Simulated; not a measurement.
# AlB2N3: a trial structure relaxed, part 2 of 4

The task: take a trial cell of AlB2N3 to zero force and stress.

DFT PBE, scalar-relativistic, plane waves, PAW. Earlier steps stand in the parts before.

## 4. Coarse relaxation

input.yaml

```yaml
crystal:
  lattice:
    - [2.01368872, -3.69373589, 0.0]
    - [2.01368872, 3.69373589, 0.0]
    - [0.0, 0.0, 4.03655171]
  atoms:
    - { symbol: Al, position: [0.5, 0.5, 0.0] }
    - { symbol: B, position: [0.32690835, 0.67309165, 0.5] }
    - { symbol: B, position: [0.67309165, 0.32690835, 0.5] }
    - { symbol: "N", position: [0.0, 0.5, 0.0] }
    - { symbol: "N", position: [0.5, 0.0, 0.0] }
    - { symbol: "N", position: [0.5, 0.5, 0.5] }
basis:
  ecutwfc: 420
kpoints:
  mp_grid: { grid: [6, 6, 4] }
hamiltonian:
  xc: pbe
scf:
  occupations: { method: gaussian, width: 0.1 }
  lower_state_search: "off"
output:
  forces: true
  stress: true
  eigenvalues: true
relax:
  adjacent_minimum: "off"
  f_tol: 0.04
  max_steps: 70
  cell: { stress_tol: 0.4 }
```

On the command line:

```
dft run input.yaml --threads 1 --pin off --max-ram 2560MiB --backend cpu --events-out ev --progress --plain --runs-dir out
```

Output:

```text
Warning: RAYON_NUM_THREADS=1 ignored (pool sized by the plan → 1); use --threads N
Engine: dft, aarch64-unknown-linux-gnu
Pseudopotentials: kind: paw
Pseudopotential: Al, paw, valence charge 3, recommended cutoff 420 eV (normal), Al.paw
Pseudopotential: B, paw, valence charge 3, recommended cutoff 420 eV (normal), B.paw
Pseudopotential: N, paw, valence charge 5, recommended cutoff 420 eV (normal), N.paw
Functional definition: PBE
  parameter kappa = 0.804
  parameter beta = 0.06672455060314922
  exchange = pbe_x(kappa = kappa, mu = beta*pi^2/3)
  correlation = pbe_c(beta = beta)
Crystal: 6 atoms, lattice volume = 60.048 Å³
Basis set: ecut = 420 eV, 1171 PW (Γ), exchange–correlation on 60×60×54 points (8 copies of the dense FFT grid, shifted against one another)
Bands: 18, of which v1, the nominal top of the filled ones, is band 12 counted from 1 (11 counted from 0)
Symmetry: 8 space group operations
Space group: Cmmm (ITA 65), of the structure as read, at distance tolerance 3.9e-5 Å
k-points: 39 of 144
Non-local potential: Al, projectors of the file, l = 0: 2, l = 1: 2, l = 2: 1
Non-local potential: B, projectors of the file, l = 0: 2, l = 1: 2, l = 2: 1
Non-local potential: N, projectors of the file, l = 0: 2, l = 1: 2, l = 2: 1
PAW form: soft (Blöchl's): semilocal exchange-correlation on the pseudo side does not see the compensation charge
PAW one-centre angular grid: Al, 110 points (default); XC on 64 Gauss nodes
PAW one-centre angular grid: B, 110 points (default); XC on 64 Gauss nodes
PAW one-centre angular grid: N, 110 points (default); XC on 64 Gauss nodes
Initial density: superposition of atomic densities (neutral atoms: chi_scale 0, normalization atom), corrected by the library's trained network
Initial wavefunctions: pseudopotential atomic-orbital guess
Functional: x = pbe(κ = 0.804, μ = 0.2195149727645171), c = pbe(β = 0.06672455060314922)
SCF iter   1: F=—  HF=-1995.509124 eV  |F-HF|=—  |Δ(HF+E_count)|=         —  Δρ=6.78e-3  dr2=2.22e-2  ethr=1.77e-3  ⟨swp⟩=5.5  Hψ=3803  notcnv=0  defer=1
preconditioner: auto → LDOS  [metal: Δε(μ)=0.100 eV  Ē_g=11.681 eV  σ=0.100 eV  W_gap=0.46  n_scr=12 (ndim 8)  ℏωp=23.5 eV  f_vac=0.019  D(μ)=0.85/eV (n_scr^D=2)  β→1.0]
SCF iter   2: F=—  HF=-1995.510709 eV  |F-HF|=—  |Δ(HF+E_count)|=   1.58e-3  Δρ=2.06e-3  dr2=2.50e-3  ethr=9.26e-5  ⟨swp⟩=2.5  Hψ=1431  notcnv=0  defer=8
SCF iter   3: F=—  HF=-1995.510508 eV  |F-HF|=—  |Δ(HF+E_count)|=   2.01e-4  Δρ=1.20e-3  dr2=1.01e-3  ethr=1.04e-5  ⟨swp⟩=2.1  Hψ=1084  notcnv=0  defer=8
SCF iter   4: F=—  HF=-1995.510339 eV  |F-HF|=—  |Δ(HF+E_count)|=   1.69e-4  Δρ=4.36e-4  dr2=1.26e-4  ethr=4.20e-6  ⟨swp⟩=1.7  Hψ=767  notcnv=0  defer=8
SCF iter   5: F=—  HF=-1995.510315 eV  |F-HF|=—  |Δ(HF+E_count)|=   2.38e-5  Δρ=9.17e-5  dr2=6.25e-6  ethr=5.26e-7  ⟨swp⟩=2.8  Hψ=1058  notcnv=0  defer=8
SCF iter   6: F=—  HF=-1995.509917 eV  |F-HF|=—  |Δ(HF+E_count)|=   3.98e-4  Δρ=9.97e-6  dr2=4.40e-8  ethr=4.17e-10  ⟨swp⟩=7.3  Hψ=3869  notcnv=0
SCF iter   7: F=-1995.509917 eV  HF=-1995.509917 eV  |F-HF|=5.83e-10  |Δ(HF+E_count)|=   1.74e-8  Δρ=1.55e-6  dr2=1.27e-9  ethr=1.83e-10  ⟨swp⟩=2.1  Hψ=2198  notcnv=0
SCF 1 converged in 7 iterations: F = -1995.509917 eV  dr2 = 1.27e-9
relax step   1: F+E_penalty+E_count = -1995.50991698 eV  Δ(F+E_penalty+E_count) = +0.000e0 eV  max|allowed force component| = 7.829e0 eV/Å  Δτ_max = 0.0000 Å  P = -0.419 GPa  Ω = 60.048 Å³  (7 SCF iters, dr2 threshold 1.00e-7 eV, accepted)
Crystal: 6 atoms, lattice volume = 56.708 Å³
Basis set: ecut = 420 eV, 1121 PW (Γ), exchange–correlation on 60×60×54 points (8 copies of the dense FFT grid, shifted against one another)
Initial density: handed on by an earlier stage of this run
Initial wavefunctions: those handed on with the density
iter 1 solved again at ethr=8.94e-4 eV; its pass at ethr=3.10e-3 eV (dr2=2.15e-1 eV) is discarded
SCF iter   1: F=—  HF=-1996.776953 eV  |F-HF|=—  |Δ(HF+E_count)|=         —  Δρ=2.37e-2  dr2=2.18e-1  ethr=8.94e-4  ⟨swp⟩=1.1  Hψ=4603  notcnv=0
preconditioner: auto → LDOS  [metal: Δε(μ)=0.074 eV  Ē_g=11.806 eV  σ=0.100 eV  W_gap=0.40  n_scr=8 (ndim 8)  ℏωp=24.2 eV  f_vac=0.011  D(μ)=0.85/eV (n_scr^D=2)  β→1.0]
SCF iter   2: F=—  HF=-1996.789217 eV  |F-HF|=—  |Δ(HF+E_count)|=   1.23e-2  Δρ=2.06e-2  dr2=2.83e-1  ethr=8.94e-4  ⟨swp⟩=2.3  Hψ=1415  notcnv=0
SCF iter   3: F=—  HF=-1996.734349 eV  |F-HF|=—  |Δ(HF+E_count)|=   5.49e-2  Δρ=2.05e-3  dr2=1.34e-3  ethr=8.94e-4  ⟨swp⟩=2.2  Hψ=1544  notcnv=0  defer=43
SCF iter   4: F=—  HF=-1996.734463 eV  |F-HF|=—  |Δ(HF+E_count)|=   1.15e-4  Δρ=2.48e-4  dr2=1.77e-5  ethr=5.58e-6  ⟨swp⟩=2.1  Hψ=1071  notcnv=0  defer=43
SCF iter   5: F=—  HF=-1996.734090 eV  |F-HF|=—  |Δ(HF+E_count)|=   3.73e-4  Δρ=5.23e-5  dr2=1.05e-6  ethr=7.36e-8  ⟨swp⟩=2.0  Hψ=1117  notcnv=0  defer=43
SCF iter   6: F=-1996.734091 eV  HF=-1996.734091 eV  |F-HF|=1.85e-9  |Δ(HF+E_count)|=   4.23e-7  Δρ=1.31e-5  dr2=6.40e-8  ethr=2.50e-9  ⟨swp⟩=8.9  Hψ=3510  notcnv=0
SCF 2 converged in 6 iterations: F = -1996.734091 eV  dr2 = 6.40e-8
relax step   2: F+E_penalty+E_count = -1996.73409062 eV  Δ(F+E_penalty+E_count) = -1.224e0 eV  max|allowed force component| = 2.406e0 eV/Å  Δτ_max = 0.1339 Å  P = -2.568 GPa  Ω = 56.708 Å³  energy of the carried Pulay correction = +1.104e-2 eV  (6 SCF iters, dr2 threshold 6.00e-7 eV, accepted)
Crystal: 6 atoms, lattice volume = 53.830 Å³
Basis set: ecut = 420 eV, 1057 PW (Γ), exchange–correlation on 60×60×54 points (8 copies of the dense FFT grid, shifted against one another)
iter 1 solved again at ethr=1.69e-4 eV; its pass at ethr=3.10e-3 eV (dr2=4.06e-2 eV) is discarded
SCF iter   1: F=—  HF=-1996.951582 eV  |F-HF|=—  |Δ(HF+E_count)|=         —  Δρ=1.07e-2  dr2=4.12e-2  ethr=1.69e-4  ⟨swp⟩=1.1  Hψ=4684  notcnv=0
preconditioner: auto → none  [metal: Δε(μ)=0.025 eV  Ē_g=12.060 eV  σ=0.100 eV  W_gap=0.14  n_scr=8 (ndim 8)  ℏωp=24.8 eV  f_vac=0.002  D(μ)=1.95/eV (n_scr^D=20)]
SCF iter   2: F=—  HF=-1996.942285 eV  |F-HF|=—  |Δ(HF+E_count)|=   9.30e-3  Δρ=4.23e-3  dr2=5.44e-3  ethr=1.69e-4  ⟨swp⟩=1.2  Hψ=788  notcnv=0
SCF iter   3: F=—  HF=-1996.941673 eV  |F-HF|=—  |Δ(HF+E_count)|=   6.12e-4  Δρ=5.89e-4  dr2=9.64e-5  ethr=2.27e-5  ⟨swp⟩=2.2  Hψ=1153  notcnv=0
SCF iter   4: F=—  HF=-1996.941331 eV  |F-HF|=—  |Δ(HF+E_count)|=   3.42e-4  Δρ=1.12e-4  dr2=5.17e-6  ethr=4.02e-7  ⟨swp⟩=2.2  Hψ=1081  notcnv=0
iter 5 did not close the SCF: its close was put off for the readings that it lacked (scf_convergence_deferred on its scf_iter line)
SCF iter   5: F=-1996.941332 eV  HF=-1996.941332 eV  |F-HF|=2.34e-8  |Δ(HF+E_count)|=   6.97e-7  Δρ=2.15e-5  dr2=2.42e-7  ethr=2.15e-8  ⟨swp⟩=2.0  Hψ=1152  notcnv=0
SCF iter   6: F=-1996.941332 eV  HF=-1996.941332 eV  |F-HF|=6.00e-9  |Δ(HF+E_count)|=   1.10e-7  Δρ=3.67e-6  dr2=3.32e-9  ethr=1.01e-9  ⟨swp⟩=2.8  Hψ=2561  notcnv=0
SCF 3 converged in 6 iterations: F = -1996.941332 eV  dr2 = 3.32e-9
relax step   3: F+E_penalty+E_count = -1996.94133165 eV  Δ(F+E_penalty+E_count) = -2.072e-1 eV  max|allowed force component| = 6.869e-1 eV/Å  Δτ_max = 0.0511 Å  P = +1.605 GPa  Ω = 53.830 Å³  energy of the carried Pulay correction = +2.107e-2 eV  (6 SCF iters, dr2 threshold 6.00e-7 eV, accepted)
[... from here on, the SCF cycles and remarks between the steps are left out ...]
relax step   4: F+E_penalty+E_count = -1996.95629106 eV  Δ(F+E_penalty+E_count) = -1.496e-2 eV  max|allowed force component| = 1.960e-1 eV/Å  Δτ_max = 0.0082 Å  P = +1.508 GPa  Ω = 53.427 Å³  energy of the carried Pulay correction = +2.252e-2 eV  (6 SCF iters, dr2 threshold 6.00e-7 eV, accepted)
relax step   5: F+E_penalty+E_count = -1996.95948914 eV  Δ(F+E_penalty+E_count) = -3.198e-3 eV  max|allowed force component| = 1.489e-2 eV/Å  Δτ_max = 0.0004 Å  P = +0.230 GPa  Ω = 53.599 Å³  energy of the carried Pulay correction = +2.190e-2 eV  (6 SCF iters, dr2 threshold 6.00e-7 eV, accepted)
relax step   6: F+E_penalty+E_count = -1996.96020720 eV  Δ(F+E_penalty+E_count) = -7.181e-4 eV  max|allowed force component| = 1.946e-2 eV/Å  Δτ_max = 0.0019 Å  P = -0.116 GPa  Ω = 53.596 Å³  energy of the carried Pulay correction = +2.191e-2 eV  (6 SCF iters, dr2 threshold 6.00e-7 eV, accepted)
relax step   7: F+E_penalty+E_count = -1996.94915256 eV  Δ(F+E_penalty+E_count) = +1.105e-2 eV  max|allowed force component| = 1.917e-2 eV/Å  Δτ_max = 0.0000 Å  P = -0.500 GPa  Ω = 53.596 Å³  stress off target by 6.57e-1 GPa  SCF on the basis re-selected at this cell (its energy is not comparable with the rows above)  (6 SCF iters)
relax step   8: F+E_penalty+E_count = -1996.95035084 eV  Δ(F+E_penalty+E_count) = -1.198e-3 eV  max|allowed force component| = 2.228e-2 eV/Å  Δτ_max = 0.0010 Å  P = -0.160 GPa  Ω = 53.412 Å³  energy of the carried Pulay correction = +6.140e-4 eV  (6 SCF iters, dr2 threshold 6.00e-7 eV, accepted)
relax step   9: F+E_penalty+E_count = -1996.95138951 eV  Δ(F+E_penalty+E_count) = -1.039e-3 eV  max|allowed force component| = 4.081e-3 eV/Å  Δτ_max = 0.0018 Å  P = +0.107 GPa  Ω = 53.256 Å³  energy of the carried Pulay correction = +1.107e-3 eV  (8 SCF iters, accepted)
relax step  10: F+E_penalty+E_count = -1996.95356962 eV  Δ(F+E_penalty+E_count) = -2.180e-3 eV  max|allowed force component| = 1.800e-3 eV/Å  Δτ_max = 0.0020 Å  P = +0.193 GPa  Ω = 53.118 Å³  energy of the carried Pulay correction = +1.519e-3 eV  (6 SCF iters, dr2 threshold 6.00e-7 eV, accepted)
relax step  11: F+E_penalty+E_count = -1996.97648242 eV  Δ(F+E_penalty+E_count) = -2.291e-2 eV  max|allowed force component| = 3.334e-2 eV/Å  Δτ_max = 0.0056 Å  P = +0.465 GPa  Ω = 52.655 Å³  energy of the carried Pulay correction = +2.941e-3 eV  (6 SCF iters, dr2 threshold 6.00e-7 eV, accepted)
relax step  12: F+E_penalty+E_count = -1997.05421283 eV  Δ(F+E_penalty+E_count) = -7.773e-2 eV  max|allowed force component| = 3.714e-2 eV/Å  Δτ_max = 0.0135 Å  P = +2.873 GPa  Ω = 51.454 Å³  energy of the carried Pulay correction = +6.656e-3 eV  (6 SCF iters, dr2 threshold 6.00e-7 eV, accepted)
relax step  13: F+E_penalty+E_count = -1997.12759439 eV  Δ(F+E_penalty+E_count) = -7.338e-2 eV  max|allowed force component| = 2.261e-1 eV/Å  Δτ_max = 0.0132 Å  P = +1.482 GPa  Ω = 52.363 Å³  energy of the carried Pulay correction = +3.321e-3 eV  (7 SCF iters, dr2 threshold 6.00e-7 eV, accepted)
relax step  14: F+E_penalty+E_count = -1997.22594459 eV  Δ(F+E_penalty+E_count) = -9.835e-2 eV  max|allowed force component| = 2.158e-1 eV/Å  Δτ_max = 0.0054 Å  P = +2.179 GPa  Ω = 53.521 Å³  energy of the carried Pulay correction = -1.352e-3 eV  (6 SCF iters, dr2 threshold 6.00e-7 eV, accepted)
relax step  15: F+E_penalty+E_count = -1997.24254013 eV  Δ(F+E_penalty+E_count) = -1.660e-2 eV  max|allowed force component| = 2.763e-1 eV/Å  Δτ_max = 0.0088 Å  P = +0.813 GPa  Ω = 55.461 Å³  energy of the carried Pulay correction = -8.570e-3 eV  (6 SCF iters, dr2 threshold 6.00e-7 eV, accepted)
relax step  16: F+E_penalty+E_count = -1997.24414821 eV  Δ(F+E_penalty+E_count) = -1.608e-3 eV  max|allowed force component| = 2.113e-1 eV/Å  Δτ_max = 0.0102 Å  P = -1.719 GPa  Ω = 55.815 Å³  energy of the carried Pulay correction = -9.631e-3 eV  (6 SCF iters, dr2 threshold 6.00e-7 eV, accepted)
relax step  17: F+E_penalty+E_count = -1997.24964923 eV  Δ(F+E_penalty+E_count) = -5.501e-3 eV  max|allowed force component| = 1.064e-2 eV/Å  Δτ_max = 0.0030 Å  P = +0.330 GPa  Ω = 55.186 Å³  energy of the carried Pulay correction = -7.458e-3 eV  (6 SCF iters, dr2 threshold 6.00e-7 eV, accepted)
relax step  18: F+E_penalty+E_count = -1997.24978600 eV  Δ(F+E_penalty+E_count) = -1.368e-4 eV  max|allowed force component| = 5.355e-3 eV/Å  Δτ_max = 0.0010 Å  P = +0.046 GPa  Ω = 55.231 Å³  energy of the carried Pulay correction = -7.621e-3 eV  (6 SCF iters, dr2 threshold 6.00e-7 eV, accepted)
relax step  19: F+E_penalty+E_count = -1997.29938406 eV  Δ(F+E_penalty+E_count) = -4.960e-2 eV  max|allowed force component| = 6.934e-3 eV/Å  Δτ_max = 0.0000 Å  P = +1.002 GPa  Ω = 55.231 Å³  stress off target by 2.60e0 GPa  SCF on the basis re-selected at this cell (its energy is not comparable with the rows above)  (6 SCF iters)
relax step  20: F+E_penalty+E_count = -1997.30649412 eV  Δ(F+E_penalty+E_count) = -7.110e-3 eV  max|allowed force component| = 5.040e-3 eV/Å  Δτ_max = 0.0012 Å  P = +0.307 GPa  Ω = 56.218 Å³  energy of the carried Pulay correction = -3.836e-3 eV  (6 SCF iters, dr2 threshold 6.00e-7 eV, accepted)
relax step  21: F+E_penalty+E_count = -1997.30423932 eV  Δ(F+E_penalty+E_count) = +2.255e-3 eV  max|allowed force component| = 1.523e-2 eV/Å  Δτ_max = 0.0005 Å  P = -0.140 GPa  Ω = 56.822 Å³  energy of the carried Pulay correction = -6.440e-3 eV  (6 SCF iters, dr2 threshold 6.00e-7 eV, accepted)
relax step  22: F+E_penalty+E_count = -1997.30545646 eV  Δ(F+E_penalty+E_count) = -1.217e-3 eV  max|allowed force component| = 2.812e-2 eV/Å  Δτ_max = 0.0012 Å  P = -0.035 GPa  Ω = 56.625 Å³  energy of the carried Pulay correction = -5.560e-3 eV  (6 SCF iters, dr2 threshold 4.26e-7 eV, accepted)
iter 1 solved again at ethr=7.82e-8 eV; its pass at ethr=3.10e-3 eV (dr2=1.88e-5 eV) is discarded
SCF iter   1: F=—  HF=-1997.312015 eV  |F-HF|=—  |Δ(HF+E_count)|=         —  Δρ=2.19e-4  dr2=4.18e-6  ethr=7.82e-8  ⟨swp⟩=3.1  Hψ=5609  notcnv=0
preconditioner: auto → none  [insulator: Δε(μ)=0.167 eV  Ē_g=11.852 eV  σ=0.100 eV  W_gap=0.76  n_scr=12 (ndim 8)  ℏωp=24.2 eV  f_vac=0.001  D(μ)=0.69/eV (n_scr^D=2)  ε∞_Penn≈5.2]
SCF iter   2: F=—  HF=-1997.312029 eV  |F-HF|=—  |Δ(HF+E_count)|=   1.34e-5  Δρ=1.06e-4  dr2=8.70e-7  ethr=1.74e-8  ⟨swp⟩=2.8  Hψ=1209  notcnv=0
SCF iter   3: F=—  HF=-1997.312033 eV  |F-HF|=—  |Δ(HF+E_count)|=   4.46e-6  Δρ=1.55e-5  dr2=3.04e-8  ethr=3.62e-9  ⟨swp⟩=2.0  Hψ=1147  notcnv=0
iter 4 did not close the SCF: its close was put off for the readings that it lacked (scf_convergence_deferred on its scf_iter line)
SCF iter   4: F=-1997.312033 eV  HF=-1997.312033 eV  |F-HF|=5.67e-10  |Δ(HF+E_count)|=   9.75e-8  Δρ=1.85e-6  dr2=8.54e-10  ethr=1.26e-10  ⟨swp⟩=2.0  Hψ=1168  notcnv=0
iter 5 did not close the SCF: its close was put off for the readings that it lacked (scf_convergence_deferred on its scf_iter line)
SCF iter   5: F=-1997.312033 eV  HF=-1997.312033 eV  |F-HF|=2.27e-13  |Δ(HF+E_count)|=  7.75e-10  Δρ=3.31e-7  dr2=2.52e-11  ethr=3.56e-12  ⟨swp⟩=2.3  Hψ=1108  notcnv=0
SCF iter   6: F=-1997.312033 eV  HF=-1997.312033 eV  |F-HF|=0.00e0  |Δ(HF+E_count)|=  6.37e-12  Δρ=3.69e-8  dr2=3.17e-13  ethr=1.00e-12  ⟨swp⟩=2.2  Hψ=2054  notcnv=0
SCF 23 converged in 6 iterations: F = -1997.312033 eV  dr2 = 3.17e-13
relax step  23: F+E_penalty+E_count = -1997.31203337 eV  Δ(F+E_penalty+E_count) = -6.577e-3 eV  max|allowed force component| = 2.756e-2 eV/Å  Δτ_max = 0.0000 Å  P = +0.002 GPa  Ω = 56.625 Å³  stress off target by 1.90e-1 GPa  SCF on the basis re-selected at this cell (its energy is not comparable with the rows above)  (6 SCF iters)
basis re-selected at this cell: Δ(F+E_penalty+E_count) = -6.577e-3 eV, ΔP = +0.038 GPa vs the last step (what re-selecting the basis moved, of the pressure what is left beyond the Pulay correction that the steps carried, after the strain that the cell walked since its last selection, with what the two solves' SCF thresholds leave and, on support functions, any second-order correction that the steps lacked; it is no measure of the basis error at this ecutwfc). This SCF's stress stands 1.90e-1 GPa from its target on what of the cell is left free (relax.cell.stress_tol is 4.00e-1 GPa) and its largest allowed force component is 2.76e-2 eV/Å (relax.f_tol is 4.00e-2 eV/Å): within both
SCF converged after 6 iterations
Free energy (F): -1997.312033 eV
Harris-Foulkes:  -1997.312033 eV  (|F-HF|=0.00e0)
Internal energy: -1997.308597 eV  (E = F + TS)
E sigma→0 (E₀):  -1997.310315 eV
Entropy (-TS):   -0.003436 eV (-0.573 meV/atom)
Fermi energy:    7.724818 eV
--- Per-component energies (eV) ---
  E_band       = 2.059052
  E_kinetic    = 505.280157
  E_local      = -773.949852  (includes V_loc(G=0)·N_el)
  E_nonlocal   = 173.210332
  E_hartree    = 246.387499
  E_xc         = -281.103836
  E_vxc        = -330.179695  (∫ρ·V_xc dr)
  E_paw        = -1005.174323  (= ΣΔE_a)
  E_vpaw       = -65.077170  (= ΣTr[D̂ρ^β])
  E_aug_tail   = 0.000281  (compensation charges beyond the density's cutoff)
  E_ewald      = -861.958854
  E_smearing   = -0.003436  (= −TS)
  E_closure    = -0.000000  (closes the sum)
  Σ components = -1997.312033   (vs F -1997.312033, Δ=0.00e0)
--- Forces (eV/Å), atoms counted from 1 ---
  atom   1  Al    -0.00000000     0.00000000     0.00000000
  atom   2  B     -0.00000000     0.02756133    -0.00000000
  atom   3  B      0.00000000    -0.02756133     0.00000000
  atom   4  N      0.00000000     0.00000000     0.00000000
  atom   5  N      0.00000000    -0.00000000     0.00000000
  atom   6  N     -0.00000000    -0.00000000     0.00000000
  max |Σ_I F_I| component: 3.47e-18 eV/Å
--- Stress (GPa, compression-positive) ---
       -0.165874       0.000000       0.000000
        0.000000      -0.017352       0.000000
        0.000000       0.000000       0.189963
  P = ⅓ Tr σ = 0.0022 GPa (0.022 kbar)
--- Band table (eV; the first three rows and the last of 39) ---
  k-point 0: bands = ["-11.1034", "-9.1031", "-1.9597", "-1.8548", "-0.5581", "-0.4275", "2.2699", "2.5082", "4.3086", "5.1643", "5.9684", "6.3726", "8.3049", "8.5821", "11.3990", "12.3564", "13.1634", "15.3419"]
  k-point 1: bands = ["-10.9144", "-9.4089", "-1.9272", "-1.7254", "-0.5840", "-0.1935", "2.0758", "2.4401", "4.4426", "5.1251", "5.4592", "6.1560", "8.9944", "9.4114", "11.8003", "12.0231", "12.3978", "15.5456"]
  k-point 2: bands = ["-10.6108", "-9.8231", "-1.8939", "-1.5429", "-0.7958", "0.3235", "1.6084", "2.3799", "4.6159", "5.0888", "5.4546", "5.9025", "9.5593", "9.7685", "11.5316", "11.7820", "13.0933", "14.2959"]
  k-point 38: bands = ["-10.1434", "-9.4527", "-3.6613", "-2.1447", "-2.1056", "0.2695", "2.2177", "2.5797", "3.7604", "6.2225", "7.0360", "7.5376", "8.4149", "10.3427", "11.0939", "11.5730", "14.6443", "16.2412"]
--- Relaxed structure (20 steps of the walk, 20 accepted, 3 SCFs on fresh bases) ---
  F+E_penalty+E_count = -1997.31203337 eV   max|allowed force component| = 2.756e-2 eV/Å   (the final SCF, on the basis selected at the relaxed cell)
  cell:  # Å, volume = 56.6250 Å³
    - [1.7618410360557797, -3.4385589514405064, 0.0]
    - [1.7618410360557797, 3.4385589514405064, 0.0]
    - [0.0, 0.0, 4.673419350903483]
  atoms:
    - { symbol: Al, position: [0.5, 0.5, 0.0] }
    - { symbol: B, position: [0.3020723645497919, 0.6979276354502081, 0.5000000000000001] }
    - { symbol: B, position: [0.6979276354502081, 0.3020723645497919, 0.5000000000000001] }
    - { symbol: N, position: [-5.551115123125783e-17, 0.5, 0.0] }
    - { symbol: N, position: [0.5, -5.551115123125783e-17, 0.0] }
    - { symbol: N, position: [0.5, 0.5, 0.5000000000000001] }
```

Wall time 1.7 min (1 thread of Arm Neoverse N1, shared host); peak memory 0.34 GiB.

Relaxation path:

| step | energy from step 1 (eV/cell) | largest force component (eV/Å) | pressure (GPa) | volume (Å³) |
| --- | --- | --- | --- | --- |
| 1 | 0.0000 | 7.8292 | -0.42 | 60.05 |
| 2 | -1.2242 | 2.4055 | -2.57 | 56.71 |
| 3 | -1.4314 | 0.6869 | 1.60 | 53.83 |
| 4 | -1.4464 | 0.1960 | 1.51 | 53.43 |
| 5 | -1.4496 | 0.0149 | 0.23 | 53.60 |
| 6 | -1.4503 | 0.0195 | -0.12 | 53.60 |
| 7 | -1.4392 | 0.0192 | -0.50 | 53.60 |
| 8 | -1.4404 | 0.0223 | -0.16 | 53.41 |
| 9 | -1.4415 | 0.0041 | 0.11 | 53.26 |
| 10 | -1.4437 | 0.0018 | 0.19 | 53.12 |
| 11 | -1.4666 | 0.0333 | 0.47 | 52.65 |
| 12 | -1.5443 | 0.0371 | 2.87 | 51.45 |
| 13 | -1.6177 | 0.2261 | 1.48 | 52.36 |
| 14 | -1.7160 | 0.2158 | 2.18 | 53.52 |
| 15 | -1.7326 | 0.2763 | 0.81 | 55.46 |
| 16 | -1.7342 | 0.2113 | -1.72 | 55.82 |
| 17 | -1.7397 | 0.0106 | 0.33 | 55.19 |
| 18 | -1.7399 | 0.0054 | 0.05 | 55.23 |
| 19 | -1.7895 | 0.0069 | 1.00 | 55.23 |
| 20 | -1.7966 | 0.0050 | 0.31 | 56.22 |
| 21 | -1.7943 | 0.0152 | -0.14 | 56.82 |
| 22 | -1.7955 | 0.0281 | -0.04 | 56.62 |
| 23 | -1.8021 | 0.0276 | 0.00 | 56.62 |

Step 1 is the start. Steps 7, 19, 23 each repeat the geometry before them on a plane-wave basis chosen anew, so the energy can jump there without any move. The walk judges its steps with a correction for the finite basis (Pulay term) that this column leaves out, so accepted steps can climb here and lower ones be refused.

Lengths and angles in the start's conventional setting:

|  | before | after | change |
| --- | --- | --- | --- |
| a (Å) | 4.027 | 3.524 | -12.5 % |
| b (Å) | 7.387 | 6.877 | -6.9 % |
| c (Å) | 4.037 | 4.673 | +15.8 % |
| volume (Å³/atom) | 10.01 | 9.44 | -5.7 % |
| shortest distance (Å) | 1.279 | 1.361 | +6.4 % |
| space group (0.01 Å) | Cmmm | Cmmm | same |

Forces and stress were held to the start's 8 operations: a distortion of lower symmetry was not tested.

(Continued in part 3 of 4.)
